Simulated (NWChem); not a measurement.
System meant: 2,3,3,3-tetrafluoropropene (C3H2F4); SMILES C=C(F)C(F)(F)F

The following NWChem deck was run.

```
start job
memory heap 200 mb stack 900 mb global 1100 mb
geometry units angstroms noautoz
  C     -1.257883     1.582243     0.000832
  C     -0.114740     0.912782     0.000332
  F      1.073583     1.501895    -0.001351
  C      0.021624    -0.588008     0.000019
  F      0.680837    -1.002001    -1.081393
  F      0.703401    -1.000059     1.067902
  F     -1.171171    -1.175979     0.012789
  H     -2.204044     1.043294     0.002421
  H     -1.255733     2.673218    -0.000117
end
basis spherical
  * library def2-svp
end
dft
  xc b3lyp
  iterations 4
  mulliken
end
task dft energy
```

End of the output:

```
    Atom       Charge   Shell Charges
 -----------   ------   -------------------------------------------------------
    1 C    6     6.08   1.97  0.60  0.32  1.90  1.23  0.07
    2 C    6     5.97   1.96  0.63  0.29  1.86  1.04  0.19
    3 F    9     9.03   1.98  1.01  0.73  3.21  2.09  0.01
    4 C    6     5.87   1.96  0.60  0.28  1.72  0.91  0.40
    5 F    9     9.05   1.98  1.02  0.73  3.22  2.08  0.01
    6 F    9     9.05   1.98  1.02  0.73  3.22  2.08  0.01
    7 F    9     9.04   1.98  1.02  0.73  3.23  2.08  0.01
    8 H    1     0.95   0.62  0.26  0.07
    9 H    1     0.95   0.62  0.26  0.07

 center of mass
 --------------
 x =   0.07778526 y =  -0.08924859 z =   0.00000312

 moments of inertia (a.u.)
 ------------------
         726.140153666290          -0.000000000000          -0.000000000000
          -0.000000000000         483.828165382354           0.000000000000
          -0.000000000000           0.000000000000         896.528170743915

     Multipole analysis of the density
     ---------------------------------

     L   x y z        total         alpha         beta         nuclear
     -   - - -        -----         -----         ----         -------
     0   0 0 0     -0.000000    -28.000000    -28.000000     56.000000

     1   1 0 0     -0.507327     -0.253663     -0.253663      0.000000
     1   0 1 0      0.455436      0.227718      0.227718      0.000000
     1   0 0 1      0.000526      0.000263      0.000263     -0.000000

     2   2 0 0    -27.189266    -98.084525    -98.084525    168.979783
     2   1 1 0     -1.541222      5.864226      5.864226    -13.269673
     2   1 0 1      0.000210     -0.000034     -0.000034      0.000278
     2   0 2 0    -26.889990   -158.336232   -158.336232    289.782474
     2   0 1 1     -0.002644      0.000572      0.000572     -0.003788
     2   0 0 2    -28.438066    -51.340072    -51.340072     74.242079

 ------------------------------------------------------------------------
 dft energy failed                                                                                  0
 ------------------------------------------------------------------------
 ------------------------------------------------------------------------
  current input line :
    22: task dft energy
 ------------------------------------------------------------------------
 ------------------------------------------------------------------------
 This type of error is most commonly associated with calculations not reaching convergence criteria
 ------------------------------------------------------------------------
 For more information see the NWChem manual at https://nwchemgit.github.io

0:dft energy failed:Received an Error in Communication
```

Task: Find the fault in this run and fix the input.

Result: The run did not converge; its last values are not results. Cause: the SCF was allowed too few iterations. This input runs:
```
start job
memory heap 200 mb stack 900 mb global 1100 mb
geometry units angstroms noautoz
  C     -1.257883     1.582243     0.000832
  C     -0.114740     0.912782     0.000332
  F      1.073583     1.501895    -0.001351
  C      0.021624    -0.588008     0.000019
  F      0.680837    -1.002001    -1.081393
  F      0.703401    -1.000059     1.067902
  F     -1.171171    -1.175979     0.012789
  H     -2.204044     1.043294     0.002421
  H     -1.255733     2.673218    -0.000117
end
basis spherical
  C library def2-svp
  F library def2-svp
  H library def2-svp
end
dft
  xc b3lyp
  iterations 150
  mulliken
end
task dft energy
```
It converges to -514.47433 Ha (B3LYP/def2-SVP).
